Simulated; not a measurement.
# YF5: from a guess to a relaxed structure

Aim: relax a trial structure of YF5 and see where it ends.

Program: an electronic-structure code. Level of theory: DFT PBE, scalar-relativistic, plane waves, PAW. These are calculated values, not measurements.

### Step 1. The starting structure

The structure is cubic, space group F-43m (No. 216). The conventional cell has a = 6.828 Å, b = 6.828 Å, c = 6.828 Å, α = 90.00°, β = 90.00°, γ = 90.00°. Around Y (site symmetry -43m) lie 16 F at 2.83 to 2.96 Å. F (site symmetry -43m) is surrounded by 12 F at 2.83 Å and 4 Y at 2.96 Å. Around F (site symmetry 3m) lie 9 F at 2.41 to 2.83 Å and 3 Y at 2.83 Å.

Structure file:

```cif
data_structure
_symmetry_space_group_name_H-M 'P 1'
_symmetry_Int_Tables_number 1
_cell_length_a 4.8282
_cell_length_b 4.8282
_cell_length_c 4.8282
_cell_angle_alpha 60.000
_cell_angle_beta 60.000
_cell_angle_gamma 60.000
_cell_volume 79.58
loop_
_atom_site_label
_atom_site_type_symbol
_atom_site_fract_x
_atom_site_fract_y
_atom_site_fract_z
_atom_site_occupancy
Y1 Y 0.00000 0.00000 0.00000 1
F1 F 0.75000 0.75000 0.75000 1
F2 F 0.37500 0.37500 0.87500 1
F3 F 0.37500 0.87500 0.37500 1
F4 F 0.87500 0.37500 0.37500 1
F5 F 0.37500 0.37500 0.37500 1
```

Recipe of the guess: species swapped into a database cell of HoCu5 (F-43m, No. 216), with Y on the Ho sites and F on the Cu sites. Its size is a rough estimate.

### Step 2. The guess as it stands, on a coarse mesh

input.yaml

```yaml
crystal:
  lattice:
    - [0.0, 3.41402375, 3.41402375]
    - [3.41402375, 0.0, 3.41402375]
    - [3.41402375, 3.41402375, 0.0]
  atoms:
    - { symbol: "Y", position: [0.0, 0.0, 0.0] }
    - { symbol: F, position: [0.75, 0.75, 0.75] }
    - { symbol: F, position: [0.375, 0.375, 0.875] }
    - { symbol: F, position: [0.375, 0.875, 0.375] }
    - { symbol: F, position: [0.875, 0.375, 0.375] }
    - { symbol: F, position: [0.375, 0.375, 0.375] }
basis:
  ecutwfc: 420
kpoints:
  mp_grid: { grid: [4, 4, 4] }
hamiltonian:
  xc: pbe
scf:
  occupations: { method: gaussian, width: 0.1 }
  lower_state_search: "off"
output:
  forces: true
  stress: true
  eigenvalues: true
```

Launch:

```bash
dft run input.yaml --threads 1 --pin off --max-ram 2560MiB --backend cpu --events-out ev --progress --plain --runs-dir out
```

The program printed, shortened:

```text
Warning: RAYON_NUM_THREADS=1 ignored (pool sized by the plan → 1); use --threads N
[...]
Pseudopotentials: kind: paw
Pseudopotential: Y, paw, valence charge 11, recommended cutoff 420 eV (normal), Y.paw
Pseudopotential: F, paw, valence charge 7, recommended cutoff 420 eV (normal), F.paw
Functional definition: PBE
[...]
Crystal: 6 atoms, lattice volume = 79.585 Å³
Basis set: ecut = 420 eV, 1471 PW (Γ), exchange–correlation on 72×72×72 points (8 copies of the dense FFT grid, shifted against one another)
Bands: 29, of which v1, the nominal top of the filled ones, is band 23 counted from 1 (22 counted from 0)
Symmetry: 24 space group operations
Space group: F-43m (ITA 216), of the structure as read, at distance tolerance 4.3e-5 Å
k-points: 8 of 64 (time reversal used)
[...]
SCF iter   1: F=—  HF=-7888.191153 eV  |F-HF|=—  |Δ(HF+E_count)|=         —  Δρ=1.40e-2  dr2=1.71e-1  ethr=1.77e-3  ⟨swp⟩=4.5  Hψ=796  notcnv=0
[...]
SCF iter   9: F=-7888.177340 eV  HF=-7888.177340 eV  |F-HF|=1.00e-8  |Δ(HF+E_count)|=   1.84e-8  Δρ=3.71e-6  dr2=1.44e-8  ethr=2.17e-10  ⟨swp⟩=7.6  Hψ=860  notcnv=0
[...]
SCF converged after 9 iterations
Free energy (F): -7888.177340 eV
[...]
E sigma→0 (E₀):  -7888.144669 eV
Entropy (-TS):   -0.065341 eV (-10.890 meV/atom)
Fermi energy:    3.063253 eV
[...]
--- Forces (eV/Å), atoms counted from 1 ---
  atom   1  Y      0.00000000    -0.00000000     0.00000000
  atom   2  F     -0.00000000     0.00000000     0.00000000
  atom   3  F      0.16814640     0.16814640    -0.16814640
  atom   4  F      0.16814640    -0.16814640     0.16814640
  atom   5  F     -0.16814640     0.16814640     0.16814640
  atom   6  F     -0.16814640    -0.16814640    -0.16814640
[...]
--- Stress (GPa, compression-positive) ---
      -14.774410      -0.000000       0.000000
       -0.000000     -14.774410      -0.000000
        0.000000      -0.000000     -14.774410
  P = ⅓ Tr σ = -14.7744 GPa (-147.744 kbar)
--- Band table (eV; the first three rows and the last of 8) ---
[...]
```

Run time: 3.7 s. Hardware: 1 thread of Intel Xeon at 2.50GHz (Skylake/Cascade Lake), shared host; peak memory 0.33 GiB.

From the probe: pressure -14.8 GPa, largest force 0.29 eV/Å, gap on this mesh none (metal). A cheap, loose relaxation comes first.

### Step 3. Spin check on a coarse mesh

input.yaml

```yaml
crystal:
  lattice:
    - [0.0, 3.41402375, 3.41402375]
    - [3.41402375, 0.0, 3.41402375]
    - [3.41402375, 3.41402375, 0.0]
  atoms:
    - { symbol: "Y", position: [0.0, 0.0, 0.0] }
    - { symbol: F, position: [0.75, 0.75, 0.75], spin: 1.0 }
    - { symbol: F, position: [0.375, 0.375, 0.875], spin: 1.0 }
    - { symbol: F, position: [0.375, 0.875, 0.375], spin: 1.0 }
    - { symbol: F, position: [0.875, 0.375, 0.375], spin: 1.0 }
    - { symbol: F, position: [0.375, 0.375, 0.375], spin: 1.0 }
basis:
  ecutwfc: 420
kpoints:
  mp_grid: { grid: [4, 4, 4] }
hamiltonian:
  xc: pbe
scf:
  occupations: { method: gaussian, width: 0.1 }
  lower_state_search: "off"
output:
  forces: true
  stress: true
  eigenvalues: true
  populations: true
magnetization:
  spin_polarized: true
```

Launch:

```bash
dft run input.yaml --threads 1 --pin off --max-ram 2560MiB --backend cpu --events-out ev --progress --plain --runs-dir out
```

The program printed, shortened:

```text
[...]
SCF converged after 17 iterations
Magnetization: 2.0000 μB (24.0000 up, 22.0000 down)
Absolute magnetization: 2.1349 μB (∫|ρ↑−ρ↓|, with the PAW one-centre terms)
Spin contamination: 0.0061 ħ² per cell (⟨S²⟩ above its minimum at these occupations)
Per-site moments (μB) at R_I (Å): [(-0.017096736281972922, 1.1676880672990608), (0.07454938940994481, 1.1676880672990608), (0.4949164928263986, 0.9958077297122319), (0.4949164928263988, 0.9958077297122319), (0.49491649282639816, 0.9958077297122319), (0.4949164928263986, 0.9958077297122319)]
Free energy (F): -7888.667624 eV
[...]
E sigma→0 (E₀):  -7888.665949 eV
Entropy (-TS):   -0.003349 eV (-0.558 meV/atom)
Fermi energy:    3.391490 eV
[...]
--- Forces (eV/Å), atoms counted from 1 ---
  atom   1  Y      0.00000000    -0.00000000     0.00000000
  atom   2  F     -0.00000000     0.00000000    -0.00000000
  atom   3  F      0.21623195     0.21623195    -0.21623195
  atom   4  F      0.21623195    -0.21623195     0.21623195
  atom   5  F     -0.21623195     0.21623195     0.21623195
  atom   6  F     -0.21623195    -0.21623195    -0.21623195
[...]
--- Stress (GPa, compression-positive) ---
      -14.628357       0.000000       0.000000
       -0.000000     -14.628357      -0.000000
        0.000000      -0.000000     -14.628357
  P = ⅓ Tr σ = -14.6284 GPa (-146.284 kbar)
--- Band table (eV; the first three rows and the last of 16) ---
[...]
--- Löwdin populations: 6 sites ---
  site symbol       q [e]    m [muB]
     0      Y      9.2335    -0.0551
     1      F      7.5420     0.0782
     2      F      7.2810     0.4973
     3      F      7.2810     0.4973
     4      F      7.2810     0.4973
     5      F      7.2810     0.4973
  spilling = 0.002187 (of n_electrons = 46.000000)
```

It took 12 s on 1 thread of Intel Xeon at 2.50GHz (Skylake/Cascade Lake), shared host; peak memory 0.35 GiB.

Per atom:

| atom | moment in the atom's sphere (μB) | Löwdin electrons |
| --- | --- | --- |
| Y1 | -0.02 | 9.23 |
| F2 | 0.07 | 7.54 |
| F3 | 0.49 | 7.28 |
| F4 | 0.49 | 7.28 |
| F5 | 0.49 | 7.28 |
| F6 | 0.49 | 7.28 |

The same cell is solved with trial moments on F. The largest site moment that stays is 0.49 μB and the cell's total 2.00 μB. The workflow keeps spin only above 0.25 μB on a site, so spin is kept from here on.

### Step 4. Rough relaxation on the coarse mesh

Edit input.yaml of step 3 so:

```diff
@@ -28 +28,6 @@
   spin_polarized: true
+relax:
+  adjacent_minimum: "off"
+  f_tol: 0.04
+  max_steps: 70
+  cell: { stress_tol: 0.4 }
```

Launch:

```bash
dft run input.yaml --threads 1 --pin off --max-ram 2560MiB --backend cpu --events-out ev --progress --plain --runs-dir out
```

The program printed:

```text
Warning: RAYON_NUM_THREADS=1 ignored (pool sized by the plan → 1); use --threads N
Engine: dft, x86_64-unknown-linux-gnu
Pseudopotentials: kind: paw
Pseudopotential: Y, paw, valence charge 11, recommended cutoff 420 eV (normal), Y.paw
Pseudopotential: F, paw, valence charge 7, recommended cutoff 420 eV (normal), F.paw
Functional definition: PBE
  parameter kappa = 0.804
  parameter beta = 0.06672455060314922
  exchange = pbe_x(kappa = kappa, mu = beta*pi^2/3)
  correlation = pbe_c(beta = beta)
Crystal: 6 atoms, lattice volume = 79.585 Å³
Basis set: ecut = 420 eV, 1471 PW (Γ), exchange–correlation on 72×72×72 points (8 copies of the dense FFT grid, shifted against one another)
Bands: 32, of which v1, the nominal top of the filled ones, is band 23 counted from 1 (22 counted from 0)
Symmetry: 24 space group operations
Space group: F-43m (ITA 216), of the structure as read, at distance tolerance 4.3e-5 Å
Magnetic group: BNS 216.74 (UNI 1576), of the structure as read, at distance tolerance 4.3e-5 Å
k-points: 8 of 64 (time reversal used)
Non-local potential: Y, projectors of the file, l = 0: 3, l = 1: 2, l = 2: 2, l = 3: 1
Non-local potential: F, projectors of the file, l = 0: 2, l = 1: 2, l = 2: 1
PAW form: soft (Blöchl's): semilocal exchange-correlation on the pseudo side does not see the compensation charge
PAW one-centre angular grid: Y, 590 points (default); XC on 64 Gauss nodes
PAW one-centre angular grid: F, 110 points (default); XC on 64 Gauss nodes
Initial density: superposition of atomic densities (chi_scale 0.1, normalization cell, long waves kept (reshape's long-wave potential 0.01 eV rms))
Starting moments: Σ|m| = 5 μB on 5 of 6 sites
Initial wavefunctions: pseudopotential atomic-orbital guess
Functional: x = pbe(κ = 0.804, μ = 0.2195149727645171), c = pbe(β = 0.06672455060314922)
SCF iter   1: F=—  HF=-7889.559879 eV  |F-HF|=—  |Δ(HF+E_count)|=         —  Δρ=7.57e-2 (↑7.57e-2 ↓6.61e-2)  dr2=6.93e0  dr2_m=2.10e0  M=2.000 μB ∫|m|=2.846 μB  β_m=0.30  ethr=3.10e-3  ⟨swp⟩=6.6  Hψ=1944  notcnv=0
preconditioner: auto → none  [insulator: Δε(μ)=0.325 eV  Ē_g=14.220 eV  σ=0.100 eV  W_gap=0.91  n_scr=14 (ndim 8)  ℏωp=27.6 eV  f_vac=0.000  D(μ)=0.48/eV (n_scr^D=0)  ε∞_Penn≈4.8]
SCF iter   2: F=—  HF=-7888.360064 eV  |F-HF|=—  |Δ(HF+E_count)|=    1.20e0  Δρ=6.31e-2 (↑3.53e-2 ↓6.31e-2)  dr2=3.65e0  dr2_m=1.06e0  M=2.000 μB ∫|m|=2.360 μB  β_m=0.30  ethr=3.10e-3  ⟨swp⟩=3.0  Hψ=1192  notcnv=0  defer=36
preconditioner: auto → Kerker (q_TF=auto, 2.490 Å⁻¹)  [metal: Δε(μ)=0.046 eV  Ē_g=15.384 eV  σ=0.100 eV  W_gap=0.26  n_scr=14 (ndim 8)  ℏωp=27.6 eV  f_vac=0.000  D(μ)=8.12/eV (n_scr^D=112)]
spin=Collinear: Kerker preconditioning applied to the charge; magnetization (m = ρ↑ − ρ↓) channel mixes plain (no charge-response kernel on spin).
SCF iter   3: F=—  HF=-7888.590037 eV  |F-HF|=—  |Δ(HF+E_count)|=   2.30e-1  Δρ=5.24e-2 (↑2.64e-2 ↓5.24e-2)  dr2=1.11e0  dr2_m=8.96e-1  M=2.000 μB ∫|m|=2.414 μB  β_m=0.30  ethr=3.10e-3  ⟨swp⟩=2.4  Hψ=835  notcnv=0  defer=36
SCF iter   4: F=—  HF=-7888.574655 eV  |F-HF|=—  |Δ(HF+E_count)|=   1.54e-2  Δρ=3.77e-2 (↑1.75e-2 ↓3.77e-2)  dr2=4.49e-1  dr2_m=4.71e-1  M=2.000 μB ∫|m|=2.332 μB  β_m=0.30  ethr=2.41e-3  ⟨swp⟩=2.0  Hψ=673  notcnv=0  defer=36
SCF iter   5: F=—  HF=-7888.773955 eV  |F-HF|=—  |Δ(HF+E_count)|=   1.99e-1  Δρ=7.68e-2 (↑2.00e-2 ↓7.68e-2)  dr2=7.02e0  dr2_m=8.21e-1  M=2.000 μB ∫|m|=2.212 μB  β_m=0.30  ethr=9.75e-4  ⟨swp⟩=2.1  Hψ=1013  notcnv=0  defer=36
SCF iter   6: F=—  HF=-7888.592772 eV  |F-HF|=—  |Δ(HF+E_count)|=   1.81e-1  Δρ=2.90e-2 (↑1.64e-2 ↓2.90e-2)  dr2=2.31e-1  dr2_m=3.55e-1  M=2.000 μB ∫|m|=2.257 μB  β_m=0.30  ethr=9.75e-4  ⟨swp⟩=2.0  Hψ=845  notcnv=0  defer=36
SCF iter   7: F=—  HF=-7888.643473 eV  |F-HF|=—  |Δ(HF+E_count)|=   5.07e-2  Δρ=2.36e-2 (↑1.07e-2 ↓2.36e-2)  dr2=1.94e-1  dr2_m=2.04e-1  M=2.000 μB ∫|m|=2.234 μB  β_m=0.30  ethr=5.02e-4  ⟨swp⟩=1.0  Hψ=578  notcnv=0  defer=36
SCF iter   8: F=—  HF=-7888.671808 eV  |F-HF|=—  |Δ(HF+E_count)|=   2.83e-2  Δρ=1.90e-2 (↑7.25e-3 ↓1.90e-2)  dr2=1.77e-1  dr2_m=1.17e-1  M=2.000 μB ∫|m|=2.213 μB  β_m=0.30  ethr=4.22e-4  ⟨swp⟩=1.0  Hψ=476  notcnv=0  defer=36
Mixer restart at iter 8: flushing history
spin-set hold released at iteration 8 (site moments contracting): the magnetisation degrees of freedom join the quasi-Newton model from the next iteration; the mixer history was flushed
SCF iter   9: F=—  HF=-7888.661878 eV  |F-HF|=—  |Δ(HF+E_count)|=   9.93e-3  Δρ=1.01e-2 (↑7.06e-3 ↓1.01e-2)  dr2=3.42e-2  dr2_m=5.04e-2  M=2.000 μB ∫|m|=2.190 μB  β_m=0.46  ethr=3.85e-4  ⟨swp⟩=1.8  Hψ=544  notcnv=0  defer=36
SCF iter  10: F=—  HF=-7888.668954 eV  |F-HF|=—  |Δ(HF+E_count)|=   7.08e-3  Δρ=5.20e-3 (↑2.78e-3 ↓5.20e-3)  dr2=1.76e-2  dr2_m=1.07e-2  M=2.000 μB ∫|m|=2.161 μB  β_m=0.57  ethr=7.44e-5  ⟨swp⟩=1.0  Hψ=640  notcnv=0  defer=36
SCF iter  11: F=—  HF=-7888.667456 eV  |F-HF|=—  |Δ(HF+E_count)|=   1.50e-3  Δρ=1.22e-3 (↑7.09e-4 ↓1.22e-3)  dr2=1.65e-3  dr2_m=3.28e-4  M=2.000 μB ∫|m|=2.136 μB  β_m=0.79  ethr=3.82e-5  ⟨swp⟩=1.6  Hψ=592  notcnv=0  defer=36
SCF iter  12: F=—  HF=-7888.667630 eV  |F-HF|=—  |Δ(HF+E_count)|=   1.74e-4  Δρ=4.29e-4 (↑3.50e-4 ↓4.29e-4)  dr2=6.31e-4  dr2_m=2.51e-6  M=2.000 μB ∫|m|=2.136 μB  β_m=0.78  ethr=3.59e-6  ⟨swp⟩=2.0  Hψ=796  notcnv=0  defer=36
SCF iter  13: F=—  HF=-7888.667597 eV  |F-HF|=—  |Δ(HF+E_count)|=   3.31e-5  Δρ=7.86e-5 (↑7.86e-5 ↓7.30e-5)  dr2=1.24e-5  dr2_m=1.69e-6  M=2.000 μB ∫|m|=2.135 μB  β_m=0.88  ethr=1.37e-6  ⟨swp⟩=2.1  Hψ=739  notcnv=0  defer=36
SCF iter  14: F=—  HF=-7888.667623 eV  |F-HF|=—  |Δ(HF+E_count)|=   2.64e-5  Δρ=7.39e-5 (↑1.98e-5 ↓7.39e-5)  dr2=4.55e-6  dr2_m=1.21e-6  M=2.000 μB ∫|m|=2.135 μB  β_m=0.94  ethr=2.70e-8  ⟨swp⟩=2.2  Hψ=716  notcnv=0  defer=36
SCF iter  15: F=—  HF=-7888.667624 eV  |F-HF|=—  |Δ(HF+E_count)|=   4.95e-7  Δρ=2.70e-5 (↑5.04e-6 ↓2.70e-5)  dr2=6.75e-7  dr2_m=1.41e-7  M=2.000 μB ∫|m|=2.135 μB  β_m=0.93  ethr=9.88e-9  ⟨swp⟩=1.7  Hψ=643  notcnv=0  defer=36
SCF iter  16: F=—  HF=-7888.667624 eV  |F-HF|=—  |Δ(HF+E_count)|=   1.90e-8  Δρ=1.48e-5 (↑2.76e-6 ↓1.48e-5)  dr2=2.24e-7  dr2_m=3.85e-8  M=2.000 μB ∫|m|=2.135 μB  β_m=0.97  ethr=1.47e-9  ⟨swp⟩=1.0  Hψ=476  notcnv=0  defer=36
SCF iter  17: F=-7888.667624 eV  HF=-7888.667624 eV  |F-HF|=2.10e-9  |Δ(HF+E_count)|=   7.89e-9  Δρ=1.93e-6 (↑6.00e-7 ↓1.93e-6)  dr2=4.13e-9  dr2_m=7.92e-10  M=2.000 μB ∫|m|=2.135 μB  ethr=2.17e-10  ⟨swp⟩=9.7  Hψ=1940  notcnv=0
SCF 1 converged in 17 iterations: F = -7888.667624 eV  dr2 = 4.13e-9
relax step   1: F+E_penalty+E_count = -7888.66762379 eV  Δ(F+E_penalty+E_count) = +0.000e0 eV  max|allowed force component| = 2.162e-1 eV/Å  Δτ_max = 0.0000 Å  P = -14.628 GPa  Ω = 79.585 Å³  (17 SCF iters, dr2 threshold 1.00e-7 eV, accepted)
[... from here on, the SCF cycles and remarks between the steps are left out ...]
relax step   2: F+E_penalty+E_count = -7889.49530378 eV  Δ(F+E_penalty+E_count) = -8.277e-1 eV  max|allowed force component| = 5.793e-2 eV/Å  Δτ_max = 0.0239 Å  P = -5.917 GPa  Ω = 68.504 Å³  energy of the carried Pulay correction = +6.060e-2 eV  (9 SCF iters, dr2 threshold 6.00e-7 eV, accepted)
relax step   3: F+E_penalty+E_count = -7889.60473610 eV  Δ(F+E_penalty+E_count) = -1.094e-1 eV  max|allowed force component| = 4.435e-2 eV/Å  Δτ_max = 0.0152 Å  P = +3.076 GPa  Ω = 62.316 Å³  energy of the carried Pulay correction = +9.858e-2 eV  (9 SCF iters, dr2 threshold 6.00e-7 eV, accepted)
relax step   4: F+E_penalty+E_count = -7889.60993531 eV  Δ(F+E_penalty+E_count) = -5.199e-3 eV  max|allowed force component| = 3.483e-3 eV/Å  Δτ_max = 0.0049 Å  P = -0.203 GPa  Ω = 64.211 Å³  energy of the carried Pulay correction = +8.660e-2 eV  (7 SCF iters, dr2 threshold 6.00e-7 eV, accepted)
relax step   5: F+E_penalty+E_count = -7889.58541445 eV  Δ(F+E_penalty+E_count) = +2.452e-2 eV  max|allowed force component| = 3.726e-3 eV/Å  Δτ_max = 0.0000 Å  P = -1.201 GPa  Ω = 64.211 Å³  stress off target by 1.20e0 GPa  SCF on the basis re-selected at this cell (its energy is not comparable with the rows above)  (7 SCF iters)
relax step   6: F+E_penalty+E_count = -7889.59228864 eV  Δ(F+E_penalty+E_count) = -6.874e-3 eV  max|allowed force component| = 3.531e-5 eV/Å  Δτ_max = 0.0004 Å  P = +0.093 GPa  Ω = 63.494 Å³  energy of the carried Pulay correction = +4.373e-3 eV  (6 SCF iters, dr2 threshold 6.00e-7 eV, accepted)
relax step   7: F+E_penalty+E_count = -7889.58772742 eV  Δ(F+E_penalty+E_count) = +4.561e-3 eV  max|allowed force component| = 4.298e-5 eV/Å  Δτ_max = 0.0000 Å  P = -0.014 GPa  Ω = 63.494 Å³  stress off target by 1.39e-2 GPa  SCF on the basis re-selected at this cell (its energy is not comparable with the rows above)  (5 SCF iters)
basis re-selected at this cell: Δ(F+E_penalty+E_count) = +4.561e-3 eV, ΔP = -0.107 GPa vs the last step (what re-selecting the basis moved, of the pressure what is left beyond the Pulay correction that the steps carried, after the strain that the cell walked since its last selection, with what the two solves' SCF thresholds leave and, on support functions, any second-order correction that the steps lacked; it is no measure of the basis error at this ecutwfc). The dense FFT grid was sized anew with the basis: this SCF ran on 30×30×30 points, the steps before it on 32×32×32, so part of this shift can come from that change (see relax.cell in the input reference). This SCF's stress stands 1.39e-2 GPa from its target on what of the cell is left free (relax.cell.stress_tol is 4.00e-1 GPa) and its largest allowed force component is 4.30e-5 eV/Å (relax.f_tol is 4.00e-2 eV/Å): within both
SCF converged after 5 iterations
Magnetization: 2.0000 μB (24.0000 up, 22.0000 down)
Absolute magnetization: 2.1073 μB (∫|ρ↑−ρ↓|, with the PAW one-centre terms)
Spin contamination: 0.0049 ħ² per cell (⟨S²⟩ above its minimum at these occupations)
Per-site moments (μB) at R_I (Å): [(-0.012898247923925594, 1.0821296208639288), (0.049353358314728986, 1.083887181244124), (0.4961706746948243, 0.9153391620273026), (0.49617067469482395, 0.9153391620273024), (0.49617067469482423, 0.9153391620273024), (0.49617067469482407, 0.9153391620273024)]
Free energy (F): -7889.587727 eV
Harris-Foulkes:  -7889.587727 eV  (|F-HF|=1.09e-9)
Internal energy: -7889.585470 eV  (E = F + TS)
E sigma→0 (E₀):  -7889.586599 eV
Entropy (-TS):   -0.002257 eV (-0.376 meV/atom)
Fermi energy:    6.113601 eV
--- Per-component energies (eV) ---
  E_band       = -208.290545
  E_kinetic    = 1322.658682
  E_local      = -2824.665395  (includes V_loc(G=0)·N_el)
  E_nonlocal   = 417.439898
  E_hartree    = 980.638202
  E_xc         = -568.851901
  E_vxc        = -705.845968  (∫ρ·V_xc dr)
  E_paw        = -3824.495100  (= ΣΔE_a)
  E_vpaw       = -379.163720  (= ΣTr[D̂ρ^β])
  E_aug_tail   = 0.010430  (compensation charges beyond the density's cutoff)
  E_ewald      = -3392.320286
  E_smearing   = -0.002257  (= −TS)
  E_closure    = -0.000000  (closes the sum)
  Σ components = -7889.587727   (vs F -7889.587727, Δ=0.00e0)
--- Forces (eV/Å), atoms counted from 1 ---
  atom   1  Y      0.00000000     0.00000000     0.00000000
  atom   2  F     -0.00000000    -0.00000000    -0.00000000
  atom   3  F     -0.00004298    -0.00004298     0.00004298
  atom   4  F     -0.00004298     0.00004298    -0.00004298
  atom   5  F      0.00004298    -0.00004298    -0.00004298
  atom   6  F      0.00004298     0.00004298     0.00004298
  max |Σ_I F_I| component: 2.15e-17 eV/Å
--- Stress (GPa, compression-positive) ---
       -0.013872      -0.000000       0.000000
       -0.000000      -0.013872      -0.000000
        0.000000      -0.000000      -0.013872
  P = ⅓ Tr σ = -0.0139 GPa (-0.139 kbar)
--- Band table (eV; the first three rows and the last of 16) ---
  k-point 0 ↑: bands = ["-35.3016", "-17.1560", "-15.2508", "-15.2508", "-15.2508", "-14.9472", "-14.9472", "-14.9472", "-13.3571", "-0.6231", "1.1016", "1.1016", "1.1016", "1.9904", "1.9904", "4.7468", "4.7468", "4.7468", "4.8953", "4.8953", "4.8953", "5.4937", "5.4937", "5.4937", "12.8289", "12.8289", "12.8289", "13.1504", "13.1504", "13.6394", "22.1876", "22.1876"]
[... 3 lines left out ...]
--- Relaxed structure (5 steps of the walk, 5 accepted, 2 SCFs on fresh bases) ---
  F+E_penalty+E_count = -7889.58772742 eV   max|allowed force component| = 4.298e-5 eV/Å   (the final SCF, on the basis selected at the relaxed cell)
  cell:  # Å, volume = 63.4937 Å³
    - [-2.5287196196993577e-33, 3.1664085250555765, 3.166408525055577]
    - [3.1664085250555765, -1.608295982560192e-33, 3.166408525055577]
    - [3.1664085250555765, 3.1664085250555765, -4.0795511392127415e-33]
  atoms:
    - { symbol: Y, position: [8.667099720893915e-20, -1.6871071975785881e-19, -1.7135716242072695e-19] }
    - { symbol: F, position: [0.7499999999999999, 0.7499999999999999, 0.7500000000000003] }
    - { symbol: F, position: [0.3738842669921844, 0.3738842669921844, 0.878347199023447] }
    - { symbol: F, position: [0.3738842669921844, 0.878347199023447, 0.37388426699218447] }
    - { symbol: F, position: [0.878347199023447, 0.3738842669921844, 0.37388426699218447] }
    - { symbol: F, position: [0.3738842669921844, 0.3738842669921844, 0.3738842669921844] }
--- Löwdin populations: 6 sites ---
  site symbol       q [e]    m [muB]
     0      Y      9.4274    -0.0479
     1      F      7.5181     0.0523
     2      F      7.2399     0.5014
     3      F      7.2399     0.5014
     4      F      7.2399     0.5014
     5      F      7.2399     0.5014
  spilling = 0.002064 (of n_electrons = 46.000000)
```

Wall time 57 s (1 thread of Intel Xeon at 2.50GHz (Skylake/Cascade Lake), shared host); peak memory 0.4 GiB.

Step by step:

| step | energy from step 1 (eV/cell) | largest force component (eV/Å) | pressure (GPa) | volume (Å³) |
| --- | --- | --- | --- | --- |
| 1 | 0.0000 | 0.2162 | -14.63 | 79.58 |
| 2 | -0.8277 | 0.0579 | -5.92 | 68.50 |
| 3 | -0.9371 | 0.0444 | 3.08 | 62.32 |
| 4 | -0.9423 | 0.0035 | -0.20 | 64.21 |
| 5 | -0.9178 | 0.0037 | -1.20 | 64.21 |
| 6 | -0.9247 | 0.0000 | 0.09 | 63.49 |
| 7 | -0.9201 | 0.0000 | -0.01 | 63.49 |

Step 1 is the start. Steps 5, 7 each repeat the geometry before them on a plane-wave basis chosen anew, so the energy can jump there without any move.

Lengths and angles in the start's conventional setting:

|  | before | after | change |
| --- | --- | --- | --- |
| a (Å) | 6.828 | 6.333 | -7.3 % |
| b (Å) | 6.828 | 6.333 | -7.3 % |
| c (Å) | 6.828 | 6.333 | -7.3 % |
| volume (Å³/atom) | 13.26 | 10.58 | -20.2 % |
| shortest distance (Å) | 2.414 | 2.219 | -8.1 % |
| space group (0.01 Å) | F-43m | F-43m | same |

Forces and stress were held to the start's 24 operations: a distortion of lower symmetry was not tested.

By site:

| atom | moment in the atom's sphere (μB) | Löwdin electrons |
| --- | --- | --- |
| Y1 | -0.01 | 9.43 |
| F2 | 0.05 | 7.52 |
| F3 | 0.50 | 7.24 |
| F4 | 0.50 | 7.24 |
| F5 | 0.50 | 7.24 |
| F6 | 0.50 | 7.24 |

(Continued in part 2 of 2.)
